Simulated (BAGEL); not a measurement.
# Si2H4SCl (SMILES [SiH2]S[SiH2]Cl): ROHF/6-31G(d) (density fitting with qzvpp-jkfit, spherical functions)

What is the energy change on altering one bond length of Si2H4SCl at ROHF/6-31G* (density fitting with qzvpp-jkfit, spherical functions)? 

The calculation is run with BAGEL 1.2.2.

2 further runs of the same task are left out: 2 set aside as unsound or not needed.

## Step 1: The structure to begin with

The species is Si2H4SCl (8 atoms), meant as a doublet with charge 0. SMILES: `[SiH2]S[SiH2]Cl`. The shape is that of a PBE0-D4/def2-TZVP optimisation. This is one conformer, not always the lowest.

Bond lengths: Si1–S2 2.139 Å, S2–Si3 2.122 Å, Si3–Cl4 2.053 Å, Si1–H5 1.491 Å, Si1–H6 1.489 Å, Si3–H7 1.479 Å, Si3–H8 1.478 Å. Angles: Si1–S2–Si3 98.4°, S2–Si3–Cl4 111.9°, S2–Si1–H5 109.8°, S2–Si1–H6 106.4°, S2–Si3–H7 111.0°, S2–Si3–H8 106.5°, Cl4–Si3–H7 106.7°, Cl4–Si3–H8 108.7°, H5–Si1–H6 111.1°, H7–Si3–H8 112.1°.

## Step 2: A single-point energy at ROHF/6-31G(d) (density fitting with qzvpp-jkfit, spherical functions)

The input, hf.json:

```json
{ "bagel" : [

{
  "title" : "molecule",
  "basis" : "6-31gs.json",
  "df_basis" : "qzvpp-jkfit",
  "angstrom" : true,
  "geometry" : [
    { "atom" : "Si", "xyz" : [      -0.830000,       1.647200,       0.145600 ] },
    { "atom" : "S", "xyz" : [       0.976900,       0.723000,       0.822600 ] },
    { "atom" : "Si", "xyz" : [       0.614000,      -1.237900,       0.096600 ] },
    { "atom" : "Cl", "xyz" : [      -1.107300,      -2.038700,       0.879200 ] },
    { "atom" : "H", "xyz" : [      -1.242500,       1.052400,      -1.158400 ] },
    { "atom" : "H", "xyz" : [      -0.531700,       3.098400,       0.001500 ] },
    { "atom" : "H", "xyz" : [       0.452700,      -1.236900,      -1.373300 ] },
    { "atom" : "H", "xyz" : [       1.760100,      -2.064600,       0.530300 ] }
  ]
},

{ "title" : "rohf", "nopen" : 1 },

{ "title" : "print", "file" : "orbitals.molden", "orbitals" : true }

]}
```

The basis set 6-31G* is read from a file made from the Basis Set Exchange's data (not shown).

The run is started by

```bash
$ BAGEL_NUM_THREADS=1 BAGEL hf.json > hf.out
```

What it wrote:

```text
* using 1 threads per process

  ===============================================================
  ===============================================================

  *** Geometry ***

  { "atom" : "Si", "xyz" : [     -1.568473,      3.112757,      0.275144 ] },
  { "atom" : "S", "xyz" : [      1.846073,      1.366272,      1.554489 ] },
  { "atom" : "Si", "xyz" : [      1.160292,     -2.339292,      0.182548 ] },
  { "atom" : "Cl", "xyz" : [     -2.092494,     -3.852585,      1.661447 ] },
  { "atom" : "H", "xyz" : [     -2.347985,      1.988748,     -2.189059 ] },
  { "atom" : "H", "xyz" : [     -1.004767,      5.855127,      0.002835 ] },
  { "atom" : "H", "xyz" : [      0.855479,     -2.337402,     -2.595161 ] },
  { "atom" : "H", "xyz" : [      3.326107,     -3.901529,      1.002122 ] },

  Number of auxiliary basis functions:      584

  Since a DF basis is specified, we compute 2- and 3-index integrals:
    o Being stored without compression. Storage requirement is 0.030 GB

  Number of basis functions:       80
  Number of electrons      :       65

    * METHOD: MOLECULE                             0.38

  *** Open-shell HF ***

  === Nuclear Repulsion ===
   330.2332771676

      * DIIS with orbital gradients will be used.

  === ROHF iteration (6-31gs.json) ===
      0      -1437.12140024          0.01737023           0.21
      1      -1437.19497013          0.00675222           0.21
      2      -1437.20543144          0.00278554           0.21
      3      -1437.20744239          0.00085281           0.22
      4      -1437.20789138          0.00020872           0.22
      5      -1437.20800851          0.00008172           0.22
      6      -1437.20802955          0.00001332           0.22
      7      -1437.20804175          0.00000479           0.21
      8      -1437.20804290          0.00000101           0.21
      9      -1437.20804338          0.00000038           0.21
     10      -1437.20804345          0.00000014           0.21
     11      -1437.20804346          0.00000005           0.22
     12      -1437.20804346          0.00000002           0.22
     13      -1437.20804346          0.00000001           0.22
    * SCF iteration converged.

    * S^2 (ROHF) is 0.7500

    * Permanent dipole moment:
           (    0.012541,    -0.179535,     0.511907) a.u.

    * METHOD: ROHF                                 3.24

    * METHOD: PRINT                                0.02

  ===============================================================
```

It took 3.9 s on 1 thread of Arm Neoverse V1, shared host; peak memory 0.14 GiB.

## Step 3: The distorted shape at the same level

The input, job.json:

```json
{ "bagel": [

{
  "title": "molecule",
  "basis": "6-31gs.json",
  "df_basis": "qzvpp-jkfit",
  "angstrom": true,
  "geometry": [
    { "atom": "Si", "xyz": [   -0.394525,    4.000255,    1.016791 ] },
    { "atom": "S", "xyz": [    1.412375,    3.076055,    1.693791 ] },
    { "atom": "Si", "xyz": [    0.614000,   -1.237900,    0.096600 ] },
    { "atom": "Cl", "xyz": [   -1.107300,   -2.038700,    0.879200 ] },
    { "atom": "H", "xyz": [   -0.807025,    3.405455,   -0.287209 ] },
    { "atom": "H", "xyz": [   -0.096225,    5.451455,    0.872691 ] },
    { "atom": "H", "xyz": [    0.452700,   -1.236900,   -1.373300 ] },
    { "atom": "H", "xyz": [    1.760100,   -2.064600,    0.530300 ] }
  ]
},
{
  "title": "rohf",
  "nopen": 1
},
{
  "title": "print",
  "file": "orbitals.molden",
  "orbitals": true
}

]}
```

The basis set 6-31G* is read from a file made from the Basis Set Exchange's data (not shown).

The run is started by

```bash
$ BAGEL_NUM_THREADS=1 BAGEL job.json > job.out
```

What it wrote:

```text
* using 1 threads per process

  ===============================================================
  ===============================================================

  *** Geometry ***

  { "atom" : "Si", "xyz" : [     -0.745544,      7.559386,      1.921457 ] },
  { "atom" : "S", "xyz" : [      2.669002,      5.812901,      3.200801 ] },
  { "atom" : "Si", "xyz" : [      1.160292,     -2.339292,      0.182548 ] },
  { "atom" : "Cl", "xyz" : [     -2.092494,     -3.852585,      1.661447 ] },
  { "atom" : "H", "xyz" : [     -1.525056,      6.435377,     -0.542746 ] },
  { "atom" : "H", "xyz" : [     -0.181839,     10.301757,      1.649147 ] },
  { "atom" : "H", "xyz" : [      0.855479,     -2.337402,     -2.595161 ] },
  { "atom" : "H", "xyz" : [      3.326107,     -3.901529,      1.002122 ] },

  Number of auxiliary basis functions:      584

  Since a DF basis is specified, we compute 2- and 3-index integrals:
    o Being stored without compression. Storage requirement is 0.030 GB

  Number of basis functions:       80
  Number of electrons      :       65

    * METHOD: MOLECULE                             0.36

  *** Open-shell HF ***

  === Nuclear Repulsion ===
   250.7168510403

      * DIIS with orbital gradients will be used.

  === ROHF iteration (6-31gs.json) ===
      0      -1436.94024022          0.02204142           0.23
      1      -1437.02348498          0.01581203           0.22
      2      -1437.05831693          0.01096073           0.22
      3      -1437.09103959          0.00118251           0.22
      4      -1437.09185848          0.00047499           0.22
      5      -1437.09205497          0.00021994           0.22
      6      -1437.09211559          0.00007301           0.22
      7      -1437.09213463          0.00002335           0.23
      8      -1437.09213720          0.00000826           0.23
      9      -1437.09213664          0.00000397           0.22
     10      -1437.09213617          0.00000175           0.23
     11      -1437.09213609          0.00000096           0.23
     12      -1437.09213603          0.00000044           0.23
     13      -1437.09213601          0.00000016           0.23
     14      -1437.09213601          0.00000007           0.22
     15      -1437.09213602          0.00000004           0.23
     16      -1437.09213603          0.00000002           0.23
     17      -1437.09213603          0.00000001           0.22
     18      -1437.09213603          0.00000001           0.21
    * SCF iteration converged.

    * S^2 (ROHF) is 0.7500

    * Permanent dipole moment:
           (    0.813168,    -1.111355,     0.644382) a.u.

    * METHOD: ROHF                                 4.50

    * METHOD: PRINT                                0.02

  ===============================================================
```

It took 5.1 s on 1 thread of Arm Neoverse V1, shared host; peak memory 0.14 GiB.

## Step 4: Results

Level: ROHF/6-31G* (density fitting with qzvpp-jkfit, spherical functions).

| quantity | value |
| --- | --- |
| first shape: total energy | -1437.20804 Eh |
| first shape: dipole moment | 1.38 D |
| first shape: ⟨S²⟩ | 0.750 |
| distorted shape: total energy | -1437.09214 Eh |
| distorted shape: dipole moment | 3.86 D |
| distorted shape: ⟨S²⟩ | 0.750 |
| energy change with the S2–Si3 bond stretched from 2.122 to 4.669 Å | 3.154 eV |

**Reading.** With the S2–Si3 bond stretched from 2.122 to 4.669 Å the energy rises by 3.15 eV (73 kcal/mol). The first shape isn't relaxed at this level, so the change isn't measured from a minimum.
